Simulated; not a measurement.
# ThAu2Si2 (ThCr2Si2 type): Hubbard U from linear response, part 3 of 4

Aim: compute U for the open shells of ThAu2Si2 (ThCr2Si2 type) from the response of their occupations, under several protocols, and apply it.

DFT with U by linear response, scalar-relativistic, plane waves, PAW. The steps go on from the part before.

## Step 4: r²SCAN, self-consistent, started from U = 0, 2×2×2 q-mesh, all-electron orthogonalised atomic projectors

File input.yaml:

```yaml
crystal:
  lattice:
    - [-2.1687822965, 2.1687822965, 5.0724531307]
    - [2.1687822965, -2.1687822965, 5.0724531307]
    - [2.1687822965, 2.1687822965, -5.0724531307]
  atoms:
    - { symbol: Th, position: [0.0, 0.0, 0.0] }
    - { symbol: Au, position: [0.75, 0.25, 0.5] }
    - { symbol: Au, position: [0.25, 0.75, 0.5] }
    - { symbol: Si, position: [0.3861536168, 0.3861536168, 0.0] }
    - { symbol: Si, position: [0.6138463832, 0.6138463832, 0.0] }
basis:
  ecutwfc: 500
  ecutrho_ratio: 4
kpoints:
  mp_grid: { grid: [8, 8, 8] }
hamiltonian:
  xc: r2scan
  hubbard:
    sites: [{ species: Th, l: f, u_eff: self-consistent }]
    lr: { qmesh: [2, 2, 2], max_cycles: 8 }
scf:
  occupations: { method: gaussian, width: 0.05 }
output:
  forces: true
  stress: true
  eigenvalues: true
  populations: true
  hubbard: { sites: [{ species: Th, l: f }] }
  dos: { projected: true, de: 0.02 }
  write_density: true
  write_potential: true
  elf: true
  volumetric_format: npy
```

Command:

```console
> dft run input.yaml --threads 8 --pin off --max-ram 12288MiB --backend cpu --events-out ev --progress --plain --runs-dir out
```

Standard output:

```text
Warning: output.stress: scf.convergence.dr2_threshold = 1e-7 eV (the SCF's general default) is looser than the 5e-10 eV advised for a printed stress (1e-10 eV for each atom of the cell: 5). What an SCF threshold leaves in a stress goes as its square root, and in the free energy as the threshold itself, and one threshold admits the most on a small cell: of the crystals measured, under no hybrid functional and no lock of the moments, on runs that ended without the residual-converged pass, on stresses that held no estimate of that error, the worst erred by over 100 MPa in a component at 1e-7 eV an atom and by under 5 at 1e-10. Set scf.convergence.dr2_threshold to 5e-10 eV or tighter. The threshold is an SCF's pass mark: one that does not reach it within its budget of iterations ends unconverged, or closes short of it on a stop that the run arms, and scf.convergence.dr2_threshold's page says what that costs each kind of run
Warning: RAYON_NUM_THREADS=8 ignored (pool sized by the plan → 8); use --threads N
Th: projections on atomic orbitals take those of the free atom [Xe 4f14 5d10] 5f0 6s2 6p6 6d2 7s2, of charge +0.00 (hamiltonian.pseudopotentials.projection_atoms); the dataset's partial waves leave at most 9.8e-5 of an orbital's norm unspanned inside its sphere
Au: projections on atomic orbitals take those of the free atom [Kr 4d10 4f14] 5s2 5p6 5d10 6s1, of charge +0.00 (hamiltonian.pseudopotentials.projection_atoms); the dataset's partial waves leave at most 9.9e-5 of an orbital's norm unspanned inside its sphere
Si: projections on atomic orbitals take those of the free atom [Ne] 3s2 3p2, of charge +0.00 (hamiltonian.pseudopotentials.projection_atoms); the dataset's partial waves leave at most 6.1e-8 of an orbital's norm unspanned inside its sphere
Engine: dft, aarch64-unknown-linux-gnu
Pseudopotentials: kind: paw
Pseudopotential: Th, paw, valence charge 12, recommended cutoff 500 eV (meta_gga), Th.paw
Pseudopotential: Au, paw, valence charge 19, recommended cutoff 500 eV (meta_gga), Au.paw
Pseudopotential: Si, paw, valence charge 4, recommended cutoff 500 eV (meta_gga), Si.paw
Functional definition: r2SCAN
  parameter k0 = 0.174
  parameter k1 = 0.065
  parameter a1 = 4.9479
  exchange = r2scan_x(k0 = k0, k1 = k1, a1 = a1)
  correlation = r2scan_c
davidson cushion auto → on  (block headroom 6 < Hubbard manifold empty extent 7; pin scf.eigensolver.cushion to override)
LR-U cycle 1: input U_eff = [0.000] eV
Crystal: 5 atoms, lattice volume = 95.435 Å³
Basis set: ecut = 500 eV, 2419 PW (Γ), exchange–correlation on 180×180×180 points (64 copies of the dense FFT grid, shifted against one another)
Bands: 35, of which v1, the nominal top of the filled ones, is band 29 counted from 1 (28 counted from 0)
Symmetry: 16 space group operations
Space group: I4/mmm (ITA 139), of the structure as read, at distance tolerance 4.6e-5 Å
k-points: 59 of 512
Non-local potential: Th, projectors of the file, l = 0: 3, l = 1: 2, l = 2: 2, l = 3: 3
Non-local potential: Au, projectors of the file, l = 0: 3, l = 1: 2, l = 2: 2, l = 3: 1
Non-local potential: Si, projectors of the file, l = 0: 2, l = 1: 2, l = 2: 2
PAW form: soft (Blöchl's): semilocal exchange-correlation on the pseudo side does not see the compensation charge
PAW frozen core: Th, regenerated for the run's functional (the file was generated under x = pbe(κ = 0.804, μ = 0.2195149727645171), c = pbe(β = 0.06672455060314922))
PAW frozen core: Au, regenerated for the run's functional (the file was generated under x = pbe(κ = 0.804, μ = 0.2195149727645171), c = pbe(β = 0.06672455060314922))
PAW frozen core: Si, regenerated for the run's functional (the file was generated under x = pbe(κ = 0.804, μ = 0.2195149727645171), c = pbe(β = 0.06672455060314922))
PAW one-centre angular grid: Th, 974 points (default); XC on 160 Gauss nodes
PAW one-centre angular grid: Au, 590 points (default); XC on 160 Gauss nodes
PAW one-centre angular grid: Si, 302 points (default); XC on 160 Gauss nodes
Initial density: superposition of atomic densities (chi_scale 0.1, normalization cell, long waves kept (reshape's long-wave potential 0.00 eV rms))
Initial wavefunctions: pseudopotential atomic-orbital guess
Functional: x = r2scan, c = r2scan; τ floored in thin density (d = 2e-4 eV/Å³)
SCF iter   1: F=—  HF=-40867.190040 eV  |F-HF|=—  |Δ(HF+E_count)|=         —  Δρ=2.79e-1  dr2=1.93e2  dr2_τ=5.68e0  ethr=1.00e-1  ⟨swp⟩=3.6  Hψ=6201  notcnv=0
preconditioner: auto → Kerker (q_TF=auto, 2.511 Å⁻¹)  [metal: Δε(μ)=0.006 eV  Ē_g=6.762 eV  σ=0.050 eV  W_gap=0.06  n_scr=32 (ndim 8)  ℏωp=24.0 eV  f_vac=0.000  D(μ)=13.36/eV (n_scr^D=204)]
SCF iter   2: F=—  HF=-40852.941445 eV  |F-HF|=—  |Δ(HF+E_count)|=    1.42e1  Δρ=8.26e-2  dr2=8.30e0  dr2_τ=7.31e0  ethr=1.00e-1  ⟨swp⟩=4.3  Hψ=6023  notcnv=0
preconditioner: auto → Resta (q_TF=auto, 2.511 Å⁻¹)  ε∞=6.6  [insulator: Δε(μ)=0.051 eV  Ē_g=10.143 eV  σ=0.050 eV  W_gap=0.51  n_scr=32 (ndim 8)  ℏωp=24.0 eV  f_vac=0.000  D(μ)=1.07/eV (n_scr^D=2)  ε∞_Penn≈6.6]
SCF iter   3: F=—  HF=-40853.104524 eV  |F-HF|=—  |Δ(HF+E_count)|=   1.63e-1  Δρ=4.78e-2  dr2=2.99e0  dr2_τ=1.55e-1  ethr=1.43e-2  ⟨swp⟩=3.5  Hψ=4768  notcnv=0  defer=1
iter 4 solved again at ethr=9.54e-5 eV; its pass at ethr=5.15e-3 eV (dr2=5.53e-2 eV) is discarded
SCF iter   4: F=—  HF=-40852.587528 eV  |F-HF|=—  |Δ(HF+E_count)|=   5.17e-1  Δρ=6.93e-3  dr2=5.70e-2  dr2_τ=2.81e-2  ethr=9.54e-5  ⟨swp⟩=3.7  Hψ=11801  notcnv=0  defer=3
SCF iter   5: F=—  HF=-40852.581103 eV  |F-HF|=—  |Δ(HF+E_count)|=   6.43e-3  Δρ=2.45e-3  dr2=7.25e-3  dr2_τ=4.70e-4  ethr=9.54e-5  ⟨swp⟩=3.8  Hψ=5229  notcnv=0
SCF iter   6: F=—  HF=-40852.582313 eV  |F-HF|=—  |Δ(HF+E_count)|=   1.21e-3  Δρ=6.51e-4  dr2=8.04e-4  dr2_τ=1.60e-5  ethr=1.25e-5  ⟨swp⟩=3.4  Hψ=4750  notcnv=0
SCF iter   7: F=—  HF=-40852.582385 eV  |F-HF|=—  |Δ(HF+E_count)|=   7.24e-5  Δρ=3.06e-4  dr2=1.78e-4  dr2_τ=1.15e-5  ethr=1.39e-6  ⟨swp⟩=3.5  Hψ=4646  notcnv=0
SCF iter   8: F=—  HF=-40852.582366 eV  |F-HF|=—  |Δ(HF+E_count)|=   1.86e-5  Δρ=7.36e-5  dr2=1.08e-5  dr2_τ=3.00e-7  ethr=3.06e-7  ⟨swp⟩=3.4  Hψ=4849  notcnv=0
SCF iter   9: F=—  HF=-40852.582366 eV  |F-HF|=—  |Δ(HF+E_count)|=   1.12e-7  Δρ=2.23e-5  dr2=1.05e-6  dr2_τ=3.90e-8  ethr=1.86e-8  ⟨swp⟩=4.1  Hψ=5336  notcnv=0
[... 5 lines left out ...]
SCF 1 converged in 14 iterations: F = -40852.582366 eV  dr2 = 2.15e-13
NSCF: frozen V_eff on 59 k-points
NSCF: frozen V_eff on 300 k-points
DFPT response loops at q = (0, -0.5, 0) (fractional): preconditioner auto → Kerker (q_TF=auto, 2.511 Å⁻¹) (partly filled bands, converged f_vac=0.000); β = 1.00, the filter's whole step (`scf.mixing.beta` (0.50) is not read by the response loops under this deck's `scf.mixing.preconditioner`; to damp them name `kerker` or `kerker_dos`, under which they read `scf.mixing.beta`, and type it under 1.00, their step now; both keys bind the ground state too); Broyden in place of MSR1
NSCF: frozen V_eff on 190 k-points
DFPT response loops at q = (0, 0, -0.5) (fractional): mixed as the last ones told, above
NSCF: frozen V_eff on 59 k-points
DFPT response loops at q = (0, 0, 0) (fractional): mixed as the last ones told, above
NSCF: frozen V_eff on 118 k-points
DFPT response loops at q = (-0.5, -0.5, -0.5) (fractional): mixed as the last ones told, above
LR-U cycle 1: largest |computed − input| of the U and V asked for = 2.2843 eV
LR-U cycle 2: input U_eff = [2.284] eV
Initial density: handed on by an earlier stage of this run
Initial wavefunctions: pseudopotential atomic-orbital guess (no wavefunctions were taken with the density)
[... 2 lines left out ...]
preconditioner: auto → Kerker (q_TF=auto, 2.511 Å⁻¹)  [metal: Δε(μ)=0.008 eV  Ē_g=9.724 eV  σ=0.050 eV  W_gap=0.09  n_scr=32 (ndim 8)  ℏωp=24.0 eV  f_vac=0.000  D(μ)=1.76/eV (n_scr^D=10)]
[... 10 lines left out ...]
SCF 2 converged in 10 iterations: F = -40852.008977 eV  dr2 = 6.33e-12
NSCF: frozen V_eff on 59 k-points
NSCF: frozen V_eff on 300 k-points
DFPT response loops at q = (0, -0.5, 0) (fractional): mixed as the last ones told, above
NSCF: frozen V_eff on 190 k-points
DFPT response loops at q = (0, 0, -0.5) (fractional): mixed as the last ones told, above
NSCF: frozen V_eff on 59 k-points
DFPT response loops at q = (0, 0, 0) (fractional): mixed as the last ones told, above
NSCF: frozen V_eff on 118 k-points
DFPT response loops at q = (-0.5, -0.5, -0.5) (fractional): mixed as the last ones told, above
LR-U cycle 2: largest |computed − input| of the U and V asked for = 0.3721 eV
LR-U cycle 3: input U_eff = [1.912] eV
[... 2 lines left out ...]
preconditioner: auto → Kerker (q_TF=auto, 2.511 Å⁻¹)  [metal: Δε(μ)=0.037 eV  Ē_g=9.451 eV  σ=0.050 eV  W_gap=0.40  n_scr=32 (ndim 8)  ℏωp=24.0 eV  f_vac=0.000  D(μ)=1.43/eV (n_scr^D=10)]
[... 9 lines left out ...]
SCF 3 converged in 9 iterations: F = -40852.090100 eV  dr2 = 3.03e-12
NSCF: frozen V_eff on 59 k-points
NSCF: frozen V_eff on 300 k-points
DFPT response loops at q = (0, -0.5, 0) (fractional): mixed as the last ones told, above
NSCF: frozen V_eff on 190 k-points
DFPT response loops at q = (0, 0, -0.5) (fractional): mixed as the last ones told, above
NSCF: frozen V_eff on 59 k-points
DFPT response loops at q = (0, 0, 0) (fractional): mixed as the last ones told, above
NSCF: frozen V_eff on 118 k-points
DFPT response loops at q = (-0.5, -0.5, -0.5) (fractional): mixed as the last ones told, above
LR-U cycle 3: largest |computed − input| of the U and V asked for = 0.0659 eV
LR-U cycle 4: input U_eff = [1.978] eV
[... 2 lines left out ...]
preconditioner: auto → Kerker (q_TF=auto, 2.511 Å⁻¹)  [metal: Δε(μ)=0.028 eV  Ē_g=9.496 eV  σ=0.050 eV  W_gap=0.31  n_scr=32 (ndim 8)  ℏωp=24.0 eV  f_vac=0.000  D(μ)=1.53/eV (n_scr^D=10)]
[... 8 lines left out ...]
SCF 4 converged in 8 iterations: F = -40852.075390 eV  dr2 = 1.97e-12
NSCF: frozen V_eff on 59 k-points
NSCF: frozen V_eff on 300 k-points
DFPT response loops at q = (0, -0.5, 0) (fractional): mixed as the last ones told, above
NSCF: frozen V_eff on 190 k-points
DFPT response loops at q = (0, 0, -0.5) (fractional): mixed as the last ones told, above
NSCF: frozen V_eff on 59 k-points
DFPT response loops at q = (0, 0, 0) (fractional): mixed as the last ones told, above
NSCF: frozen V_eff on 118 k-points
DFPT response loops at q = (-0.5, -0.5, -0.5) (fractional): mixed as the last ones told, above
LR-U cycle 4: largest |computed − input| of the U and V asked for = 0.0124 eV
LR-U cycle 5: input U_eff = [1.966] eV
[... 2 lines left out ...]
preconditioner: auto → Kerker (q_TF=auto, 2.511 Å⁻¹)  [metal: Δε(μ)=0.030 eV  Ē_g=9.488 eV  σ=0.050 eV  W_gap=0.33  n_scr=32 (ndim 8)  ℏωp=24.0 eV  f_vac=0.000  D(μ)=1.52/eV (n_scr^D=10)]
[... 6 lines left out ...]
SCF iter   7: F=-40852.078141 eV  HF=-40852.078141 eV  |F-HF|=2.18e-11  |Δ(HF+E_count)|=  2.91e-11  Δρ=5.23e-8  dr2=2.31e-12  dr2_τ=1.06e-12  ethr=1.50e-12 (applied; sched 1.00e-12)  ⟨swp⟩=2.0  Hψ=4199  notcnv=0
SCF 5 converged in 7 iterations: F = -40852.078141 eV  dr2 = 2.31e-12
NSCF: frozen V_eff on 59 k-points
NSCF: frozen V_eff on 300 k-points
DFPT response loops at q = (0, -0.5, 0) (fractional): mixed as the last ones told, above
NSCF: frozen V_eff on 190 k-points
DFPT response loops at q = (0, 0, -0.5) (fractional): mixed as the last ones told, above
NSCF: frozen V_eff on 59 k-points
DFPT response loops at q = (0, 0, 0) (fractional): mixed as the last ones told, above
NSCF: frozen V_eff on 118 k-points
DFPT response loops at q = (-0.5, -0.5, -0.5) (fractional): mixed as the last ones told, above
LR-U cycle 5: largest |computed − input| of the U and V asked for = 0.0023 eV
LR-U result after 5 cycle(s), on the 2×2×2 q mesh at shift [0, 0, 0]:
  orbit [0]: n₀ = 0.4624, χ₀ = -0.2246 eV⁻¹, χ = -0.1557 eV⁻¹, U = 1.968 eV (written back: yes)
  q = [0.0000, 0.0000, 0.0000], weight 0.1250: sites [0] shifted on 59 pairs of k-points with 35 bands, 5 passes, the loops' stops and last bands leave some 7.2e-5 eV⁻¹ in χ
  q = [0.0000, 0.0000, -0.5000], weight 0.2500: sites [0] shifted on 95 pairs of k-points with 35 bands, 4 passes, the loops' stops and last bands leave some 7.3e-5 eV⁻¹ in χ
  q = [0.0000, -0.5000, 0.0000], weight 0.5000: sites [0] shifted on 150 pairs of k-points with 35 bands, 4 passes, the loops' stops and last bands leave some 1.2e-4 eV⁻¹ in χ
  q = [-0.5000, -0.5000, -0.5000], weight 0.1250: sites [0] shifted on 59 pairs of k-points with 35 bands, 5 passes, the loops' stops and last bands leave some 7.9e-5 eV⁻¹ in χ
SCF iter   1: F=—  HF=-40864.558152 eV  |F-HF|=—  |Δ(HF+E_count)|=         —  Δρ=2.28e-1  dr2=1.26e2  dr2_τ=3.81e0  ethr=3.10e-3  ⟨swp⟩=5.4  Hψ=7750  notcnv=0
preconditioner: auto → Kerker (q_TF=auto, 2.511 Å⁻¹)  [metal: Δε(μ)=0.003 eV  Ē_g=7.364 eV  σ=0.050 eV  W_gap=0.03  n_scr=32 (ndim 8)  ℏωp=24.0 eV  f_vac=0.000  D(μ)=9.94/eV (n_scr^D=122)]
SCF iter   2: F=—  HF=-40851.658503 eV  |F-HF|=—  |Δ(HF+E_count)|=    1.29e1  Δρ=5.63e-2  dr2=3.36e0  dr2_τ=4.24e0  ethr=3.10e-3  ⟨swp⟩=5.2  Hψ=6433  notcnv=0  defer=24
preconditioner: auto → Resta (q_TF=auto, 2.511 Å⁻¹)  ε∞=7.0  [insulator: Δε(μ)=0.052 eV  Ē_g=9.800 eV  σ=0.050 eV  W_gap=0.53  n_scr=32 (ndim 8)  ℏωp=24.0 eV  f_vac=0.000  D(μ)=1.36/eV (n_scr^D=10)  ε∞_Penn≈7.0]
SCF iter   3: F=—  HF=-40852.152517 eV  |F-HF|=—  |Δ(HF+E_count)|=   4.94e-1  Δρ=2.91e-2  dr2=9.83e-1  dr2_τ=5.16e-2  ethr=3.10e-3  ⟨swp⟩=3.7  Hψ=4574  notcnv=0  defer=81
SCF iter   4: F=—  HF=-40852.074543 eV  |F-HF|=—  |Δ(HF+E_count)|=   7.80e-2  Δρ=3.64e-3  dr2=2.22e-2  dr2_τ=4.93e-3  ethr=1.70e-3  ⟨swp⟩=4.4  Hψ=4827  notcnv=0  defer=82
SCF iter   5: F=—  HF=-40852.077363 eV  |F-HF|=—  |Δ(HF+E_count)|=   2.82e-3  Δρ=1.59e-3  dr2=4.50e-3  dr2_τ=1.98e-4  ethr=3.84e-5  ⟨swp⟩=2.6  Hψ=3132  notcnv=0  defer=83
SCF iter   6: F=—  HF=-40852.077630 eV  |F-HF|=—  |Δ(HF+E_count)|=   2.67e-4  Δρ=3.79e-4  dr2=2.90e-4  dr2_τ=7.42e-6  ethr=7.76e-6  ⟨swp⟩=2.2  Hψ=2986  notcnv=0  defer=83
SCF iter   7: F=—  HF=-40852.077635 eV  |F-HF|=—  |Δ(HF+E_count)|=   5.23e-6  Δρ=8.16e-5  dr2=8.98e-6  dr2_τ=2.63e-7  ethr=5.00e-7  ⟨swp⟩=2.1  Hψ=3001  notcnv=0  defer=83
SCF iter   8: F=—  HF=-40852.077627 eV  |F-HF|=—  |Δ(HF+E_count)|=   8.23e-6  Δρ=1.72e-5  dr2=3.93e-7  dr2_τ=6.88e-9  ethr=1.55e-8  ⟨swp⟩=2.1  Hψ=3260  notcnv=0  defer=83
SCF iter   9: F=-40852.077627 eV  HF=-40852.077627 eV  |F-HF|=9.01e-9  |Δ(HF+E_count)|=   3.66e-7  Δρ=3.36e-6  dr2=1.20e-8  dr2_τ=5.44e-10  ethr=1.72e-10  ⟨swp⟩=18.6  Hψ=18596  notcnv=0
SCF 6 converged in 9 iterations: F = -40852.077627 eV  dr2 = 1.20e-8
SCF converged after 9 iterations
Free energy (F): -40852.077627 eV
Harris-Foulkes:  -40852.077627 eV  (|F-HF|=9.01e-9)
Internal energy: -40852.075727 eV  (E = F + TS)
E sigma→0 (E₀):  -40852.076677 eV
Entropy (-TS):   -0.001900 eV (-0.380 meV/atom)
Fermi energy:    16.730952 eV
--- Per-component energies (eV) ---
  E_band       = -583.496213
  E_kinetic    = 1517.386425
  E_local      = -5675.857747  (includes V_loc(G=0)·N_el)
  E_nonlocal   = 347.364042
  E_hartree    = 2439.203771
  E_xc         = -916.410169
  E_vxc        = -916.419970  (∫ρ·V_xc dr)
  E_hubbard    = 0.437722  (on-site DFT+U / exact-exchange correction)
  E_vhub       = 0.420591  (the Hubbard potential's part of the band-sum identity)
  E_paw        = -32571.652163  (= ΣΔE_a)
  E_vpaw       = -791.683188  (= ΣTr[D̂ρ^β])
  E_aug_tail   = 0.001556  (compensation charges beyond the density's cutoff)
  E_vtau       = 56.889747  (kinetic-family band-sum trace: ∫τ·v_τ [+ j·A + Jᵃ·Aᵃ] dr)
  E_ewald      = -5992.191448
  E_core_change = -0.357714  (= ΣΔE_core)
  E_smearing   = -0.001900  (= −TS)
  E_closure    = -0.000000  (closes the sum)
  Σ components = -40852.077627   (vs F -40852.077627, Δ=0.00e0)
--- Forces (eV/Å), atoms counted from 1 ---
  atom   1  Th    -0.00000000     0.00000000    -0.00000000
  atom   2  Au     0.00000000     0.00000000     0.00000000
  atom   3  Au     0.00000000    -0.00000000     0.00000000
  atom   4  Si    -0.00000000     0.00000000    -0.05978855
  atom   5  Si     0.00000000    -0.00000000     0.05978855
  max |Σ_I F_I| component: 2.43e-17 eV/Å
--- Stress (GPa, compression-positive) ---
        1.079027       0.000000      -0.000000
        0.000000       1.079027       0.000000
        0.000000       0.000000       0.886139
  P = ⅓ Tr σ = 1.0147 GPa (10.147 kbar)
--- Band table (eV; the first three rows and the last of 59) ---
  k-point 0: bands = ["-92.5122", "-92.5081", "-43.3704", "-43.3704", "-43.3614", "-43.3506", "-43.3145", "-43.3145", "-25.1351", "-2.7091", "-2.5182", "-2.5182", "4.1459", "7.2409", "8.4029", "9.3883", "9.6033", "9.6033", "11.0297", "11.0297", "11.1094", "11.7982", "11.8348", "12.3376", "12.7930", "13.6956", "13.6956", "14.5891", "16.0417", "16.0417", "16.6147", "18.3055", "18.8513", "19.1589", "19.2894"]
  k-point 1: bands = ["-92.5119", "-92.5085", "-43.3712", "-43.3615", "-43.3606", "-43.3514", "-43.3236", "-43.3138", "-25.1329", "-2.7017", "-2.5776", "-2.5516", "4.4786", "7.3361", "8.6291", "9.2790", "9.6568", "9.7706", "10.6585", "10.8701", "11.0905", "11.6096", "11.7571", "11.8127", "12.3219", "13.6882", "14.1901", "14.3647", "15.1340", "16.7148", "17.6824", "18.6168", "18.8306", "19.1711", "19.1880"]
  k-point 2: bands = ["-92.5111", "-92.5093", "-43.3733", "-43.3587", "-43.3532", "-43.3455", "-43.3400", "-43.3121", "-25.1276", "-2.6883", "-2.6847", "-2.6311", "5.2168", "7.5463", "8.5233", "9.5054", "9.8703", "10.1455", "10.2049", "10.2354", "10.8970", "11.2231", "11.2534", "11.4528", "12.2665", "13.6330", "14.1569", "14.5143", "14.6399", "17.9190", "18.4326", "18.7789", "18.8133", "18.8502", "18.9355"]
  k-point 58: bands = ["-92.5122", "-92.5088", "-43.3701", "-43.3701", "-43.3616", "-43.3500", "-43.3146", "-43.3146", "-25.1339", "-2.8088", "-2.5094", "-2.5094", "5.4159", "5.8092", "8.8026", "9.3772", "9.3772", "9.4128", "10.2678", "10.5570", "10.8716", "10.8716", "11.7989", "12.7928", "14.1005", "14.1005", "15.1879", "15.2127", "17.9146", "17.9533", "17.9880", "18.1389", "18.1389", "18.8508", "18.8508"]
Occupation matrices written to <dir>
--- Löwdin populations: 5 sites ---
  site symbol       q [e]
     0     Th     11.9248
     1     Au     18.3631
     2     Au     18.3631
     3     Si      4.4296
     4     Si      4.4296
  spilling = 0.008445 (of n_electrons = 58.000000)
--- Occupation matrices: 1 shell (run DFT+U table (all-electron-ortho-atomic); ε = 8.43e-4) ---
  Th0 f_5F: site group D4h (4/mmm)
  Th0 f_5F -      Tr n = 0.2311  λ = 0.018 0.018 0.022 0.034 0.045 0.045 0.049  [2× xz2 0.31 Eu(1.00) | z3 1.00 A2u(1.00) | xyz 1.00 B1u(1.00) | 2× x(x2-3y2) 0.31 Eu(1.00) | z(x2-y2) 1.00 B2u(1.00)]
  Tr n, λ and their labels are of the run-group-symmetrised matrices; stabiliser: 32 of 32 elements of G0×{1,Θ} (closed), max defect 1.3e-16 at τ = 1.8e-4
```

It took 7.7 min on 8 threads of Arm Neoverse V2, shared host; peak memory 2.9 GiB.

In short: volume 19.087 Å³/atom, pressure 1.01 GPa, metallic.

U = χ0⁻¹ − χ⁻¹ is taken from the full response matrices; their on-site elements and the result:

```
shell on atoms  occupation in the state that responds  χ0 (1/eV)  χ (1/eV)  U (eV)
          Th 1                                   0.46     -0.225    -0.156    1.97
```

It took 5 cycles of U.

States per cell in windows of 1 eV (zero at the Fermi level), total and by projection:

```
from  to  total  Au 5d  Si 3p  Th 6d  Th 5f
  -7  -6   7.81   6.23   0.87   0.30   0.03
  -6  -5   7.68   6.53   0.55   0.19   0.04
  -5  -4   1.75   0.94   0.43   0.09   0.01
  -4  -3   1.94   0.62   0.59   0.31   0.03
  -3  -2   3.18   0.76   1.26   0.70   0.06
  -2  -1   1.79   0.32   0.60   0.51   0.09
  -1   0   1.30   0.16   0.40   0.38   0.15
   0   1   2.30   0.14   0.30   0.73   0.51
```

Below -7 eV the file holds 6.1 more states, down to its end at -10 eV.

The projection uses the shells of the potentials' files: it has no valence p orbitals on Au, so such weight is missing from the shares.

[end of part 3 of 4]
